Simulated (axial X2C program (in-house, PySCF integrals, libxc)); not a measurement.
# A two-component session on HsCl: properties at the nuclei

Wanted for HsCl: properties at the nuclei, at the two-component level.

The runs use an in-house X2C program for linear molecules on PySCF integrals; two-component X2C with atomic mean-field terms, Hs dyall-cv3z, Cl dyall-av3z.

All values are calculated.

### Step 1. Input

Input file task.json:

```json
{"zs": [108, 17], "q": 0, "bas": ["dyall-cv3z", "dyall-av3z"], "r0": 2.33, "levels": ["PBE0", "HF", "PBE", "BP86", "r2SCAN"], "nst": 3}
```

Keys: zs atomic numbers; q charge; bas basis sets; r0 starting distance in Å; levels methods (HF also brings MP2); nst determinants followed.

Run with:

```sh
$ python soeom.py task.json out
```

Nuclei are Gaussian, cores are contracted, and the Gaunt term is on.

### Step 2. Expectation values, lowest determinant

R = 2.288 Å. State: Ω = 5/2 (unpaired: ω = 5/2).

Output of the PBE0 run:

```text
two-component X2C + atomic mean field  PBE0
basis functions 283  fitting functions 1249  grid points 5080
iter        total energy     max residual
   1     -43232.943225256     8.89e+01
   2     -43234.643174016     7.97e+01
   3     -43235.705406696     6.42e+01
   4     -43237.396794318     1.76e+01
   5     -43237.712458172     1.24e+01
   6     -43237.808404315     3.85e+00
   7     -43237.852379211     3.25e+00
   8     -43237.870960899     1.38e+00
   9     -43237.877384623     1.62e+00
  10     -43237.879373186     9.36e-01
  11     -43237.880342884     4.99e-01
  12     -43237.880846124     2.71e-01
  13     -43237.881058289     1.77e-01
  14     -43237.881161751     1.07e-01
  15     -43237.881222216     7.15e-02
  16     -43237.881260656     1.02e-01
  17     -43237.881284553     5.84e-02
  18     -43237.881296536     3.37e-02
  19     -43237.881302469     2.53e-02
  20     -43237.881306627     2.77e-02
  21     -43237.881310133     2.35e-02
  22     -43237.881312406     1.47e-02
  23     -43237.881314036     8.40e-03
  24     -43237.881315405     1.67e-02
  25     -43237.881316541     1.01e-02
  26     -43237.881317491     9.89e-03
  27     -43237.881318256     7.49e-03
  28     -43237.881318626     3.63e-03
  29     -43237.881318883     6.82e-03
  30     -43237.881319033     9.89e-03
  31     -43237.881319154     3.05e-03
  32     -43237.881319202     1.95e-03
  33     -43237.881319216     1.68e-03
  34     -43237.881319224     8.02e-04
  35     -43237.881319228     6.17e-04
  36     -43237.881319229     2.15e-04
  37     -43237.881319230     2.20e-04
  38     -43237.881319230     3.96e-04
  39     -43237.881319230     1.94e-04
  40     -43237.881319230     1.60e-04
  41     -43237.881319230     9.52e-05
  42     -43237.881319230     3.89e-05
  43     -43237.881319230     2.22e-05
  44     -43237.881319231     9.99e-06
converged
one-electron -59044.11733621  Coulomb 16132.88287776  exact exchange -170.61128388  xc functional -526.01837690  nuclear repulsion 424.63695771  atomic mean-field constant -54.65415771
```

The highest occupied spinor is 45% Hs d, 20% Cl p, 19% Hs p.

| level | Eeff magnitude (GV/cm) | Ws magnitude Hs (kHz) | A∥/gI Hs (MHz) | qzz Hs (a.u.) | A∥/gI Cl (MHz) | qzz Cl (a.u.) | μ (D) |
| --- | --- | --- | --- | --- | --- | --- | --- |
| PBE0 | 135 | 137 | 1680 | -10.30 | -1.75 | 1.40 | -1.06 |
| HF | 421 | 404 | 2800 | -27.21 | 13 | 1.10 | -1.56 |
| PBE | 29.7 | 36.1 | 1240 | -4.58 | -3.08 | 1.48 | -0.73 |
| BP86 | 17.9 | 24.2 | 1130 | -3.78 | -2.68 | 1.48 | -0.68 |
| r2SCAN | 290 | 283 | 3680 | -15.76 | 11.7 | 1.04 | -0.79 |

Eeff is the effective electric field on the electron dipole moment in this Ω state and Ws the scalar–pseudoscalar constant (defined with the proton number Z and per Ω); A∥ is the parallel hyperfine constant, which follows by multiplying with the nuclear g factor gI = μI/(I μN); qzz is the electric field gradient, eQq0 = 234.96 MHz × Q/barn × qzz; μ is positive if Cl is the positive end. The operators were transformed with the bare-nucleus X2C matrices.

### Step 3. Expectation values, a higher determinant

R = 2.288 Å. State: Ω = 7/2 (unpaired: ω = -1/2, ω = 3/2, ω = 5/2), 0.80 eV above the lowest in the PBE0 search for states (made at or near this distance, with looser thresholds).

Output of the PBE0 run:

```text
two-component X2C + atomic mean field  PBE0
basis functions 283  fitting functions 1249  grid points 5080
iter        total energy     max residual
   1     -43232.964188943     9.03e+01
   2     -43234.655217977     8.06e+01
   3     -43235.707066675     6.48e+01
   4     -43237.340189047     2.58e+01
   5     -43237.681409243     1.05e+01
   6     -43237.770145145     2.96e+00
   7     -43237.815728267     3.66e+00
   8     -43237.840766126     1.19e+00
   9     -43237.847703950     1.84e+00
  10     -43237.850676223     4.53e-01
  11     -43237.852018170     4.56e-01
  12     -43237.852685396     2.45e-01
  13     -43237.853013813     1.87e-01
  14     -43237.853251712     2.29e-01
  15     -43237.853443460     1.85e-01
  16     -43237.853549076     1.49e-01
  17     -43237.853601230     1.35e-01
  18     -43237.853625946     2.71e-02
  19     -43237.853635351     4.12e-02
  20     -43237.853640518     3.39e-02
  21     -43237.853643498     2.56e-02
  22     -43237.853644743     1.28e-02
  23     -43237.853645296     8.75e-03
  24     -43237.853645599     5.41e-03
  25     -43237.853645735     4.58e-03
  26     -43237.853645822     3.04e-03
  27     -43237.853645883     1.99e-03
  28     -43237.853645928     2.98e-03
  29     -43237.853645972     1.69e-03
  30     -43237.853646018     1.76e-03
  31     -43237.853646044     1.93e-03
  32     -43237.853646053     5.68e-04
  33     -43237.853646057     7.22e-04
  34     -43237.853646058     2.99e-04
  35     -43237.853646058     1.85e-04
  36     -43237.853646058     7.05e-05
  37     -43237.853646058     1.09e-04
  38     -43237.853646058     5.75e-05
  39     -43237.853646059     3.39e-05
  40     -43237.853646059     3.57e-05
  41     -43237.853646059     1.79e-05
  42     -43237.853646059     1.26e-05
  43     -43237.853646059     1.35e-05
  44     -43237.853646059     3.97e-06
converged
one-electron -59045.50665534  Coulomb 16134.31006354  exact exchange -170.61297525  xc functional -526.02687901  nuclear repulsion 424.63695771  atomic mean-field constant -54.65415771
```

The highest occupied spinor is 92% Hs d, 4% Cl p.

| level | Eeff magnitude (GV/cm) | Ws magnitude Hs (kHz) | A∥/gI Hs (MHz) | qzz Hs (a.u.) | A∥/gI Cl (MHz) | qzz Cl (a.u.) | μ (D) |
| --- | --- | --- | --- | --- | --- | --- | --- |
| PBE0 | 257 | 171 | -256 | 8.94 | -6.59 | 2.32 | -1.26 |
| HF | 1190 | 788 | -370 | -0.01 | -13 | 2.16 | -1.84 |
| PBE | 155 | 103 | -147 | 11.77 | -7.66 | 2.28 | -0.82 |
| BP86 | 164 | 110 | -208 | 11.73 | -7.32 | 2.26 | -0.76 |
| r2SCAN | 6.67 | 3.29 | 1290 | 10.58 | 0.608 | 2.38 | -1.14 |

### Step 4. Expectation values, a higher determinant

R = 2.288 Å. State: Ω = 1/2 (unpaired: ω = -1/2, ω = -3/2, ω = 5/2), 1.33 eV above the lowest in the PBE0 search for states (made at or near this distance, with looser thresholds).

Output of the PBE0 run:

```text
two-component X2C + atomic mean field  PBE0
basis functions 283  fitting functions 1249  grid points 5080
iter        total energy     max residual
   1     -43232.938527489     9.06e+01
   2     -43234.655042315     8.07e+01
   3     -43235.738933864     6.18e+01
   4     -43237.398165076     1.90e+01
   5     -43237.662649318     1.10e+01
   6     -43237.749124319     5.37e+00
   7     -43237.787189835     5.18e+00
   8     -43237.819487790     1.28e+00
   9     -43237.826076321     2.49e+00
  10     -43237.829502226     7.79e-01
  11     -43237.831041743     6.65e-01
  12     -43237.831968142     3.80e-01
  13     -43237.832489708     3.00e-01
  14     -43237.832804107     3.01e-01
  15     -43237.833091170     5.98e-02
  16     -43237.833276624     1.81e-01
  17     -43237.833356846     2.19e-01
  18     -43237.833407082     1.02e-01
  19     -43237.833427741     6.39e-02
  20     -43237.833444088     3.96e-02
  21     -43237.833454680     3.32e-02
  22     -43237.833461407     2.78e-02
  23     -43237.833464252     8.01e-03
  24     -43237.833465872     1.53e-02
  25     -43237.833466664     8.76e-03
  26     -43237.833467001     5.48e-03
  27     -43237.833467171     8.21e-03
  28     -43237.833467268     4.10e-03
  29     -43237.833467343     1.77e-03
  30     -43237.833467406     2.56e-03
  31     -43237.833467422     1.66e-03
  32     -43237.833467432     1.01e-03
  33     -43237.833467437     7.75e-04
  34     -43237.833467439     5.71e-04
  35     -43237.833467440     8.00e-04
  36     -43237.833467441     3.56e-04
  37     -43237.833467442     2.15e-04
  38     -43237.833467442     2.17e-04
  39     -43237.833467442     1.48e-04
  40     -43237.833467442     6.51e-05
  41     -43237.833467442     5.70e-05
  42     -43237.833467442     2.10e-05
  43     -43237.833467442     1.39e-05
  44     -43237.833467442     7.86e-06
converged
one-electron -59045.00043227  Coulomb 16133.79817319  exact exchange -170.60368973  xc functional -526.01031863  nuclear repulsion 424.63695771  atomic mean-field constant -54.65415771
```

The highest occupied spinor is 80% Hs d, 10% Cl p, 4% Cl d.

| level | Eeff magnitude (GV/cm) | Ws magnitude Hs (kHz) | A∥/gI Hs (MHz) | qzz Hs (a.u.) | A∥/gI Cl (MHz) | qzz Cl (a.u.) | μ (D) |
| --- | --- | --- | --- | --- | --- | --- | --- |
| PBE0 | 461 | 2130 | -11800 | 1.41 | -252 | 2.08 | -1.15 |
| HF | 1180 | 5420 | -5930 | -10.40 | -204 | 2.05 | -1.67 |
| PBE | 324 | 1500 | -11100 | 5.26 | -294 | 2.03 | -0.76 |
| BP86 | 328 | 1520 | -11500 | 5.58 | -296 | 2.00 | -0.70 |
| r2SCAN | 407 | 1860 | -7360 | 0.71 | -295 | 2.07 | -0.89 |

### Step 5. Outcome

| quantity | value |
| --- | --- |
| lowest state | Ω = 5/2 (unpaired: ω = 5/2) |
| Eeff magnitude (GV/cm), PBE0 | 135 |
| Ws magnitude Hs (kHz), PBE0 | 137 |
| A∥/gI Hs (MHz), PBE0 | 1680 |
| qzz Hs (a.u.), PBE0 | -10.30 |
| higher state | Ω = 7/2 (unpaired: ω = -1/2, ω = 3/2, ω = 5/2) |
| Eeff magnitude (GV/cm), PBE0, higher state | 257 |
| Ws magnitude Hs (kHz), PBE0, higher state | 171 |
| A∥/gI Hs (MHz), PBE0, higher state | -256 |
| qzz Hs (a.u.), PBE0, higher state | 8.94 |
| higher state | Ω = 1/2 (unpaired: ω = -1/2, ω = -3/2, ω = 5/2) |
| Eeff magnitude (GV/cm), PBE0, higher state | 461 |
| Ws magnitude Hs (kHz), PBE0, higher state | 2130 |
| A∥/gI Hs (MHz), PBE0, higher state | -11800 |
| qzz Hs (a.u.), PBE0, higher state | 1.41 |

**Reading.** In the first state, the effective field runs from 17.9 to 421 GV/cm over the mean-field levels, so the levels don't agree on it. The expectation values come from single determinants. Eeff is the effective electric field on the electron dipole moment in this Ω state and Ws the scalar–pseudoscalar constant (defined with the proton number Z and per Ω); A∥ is the parallel hyperfine constant, which follows by multiplying with the nuclear g factor gI = μI/(I μN); qzz is the electric field gradient, eQq0 = 234.96 MHz × Q/barn × qzz; μ is positive if Cl is the positive end. The operators were transformed with the bare-nucleus X2C matrices.

Time and hardware: 3 timed runs behind this (inputs of 2 atoms) took 26 to 28 s of wall time each, on one thread of Arm Neoverse N1. The hosts were shared, so the times are rough.
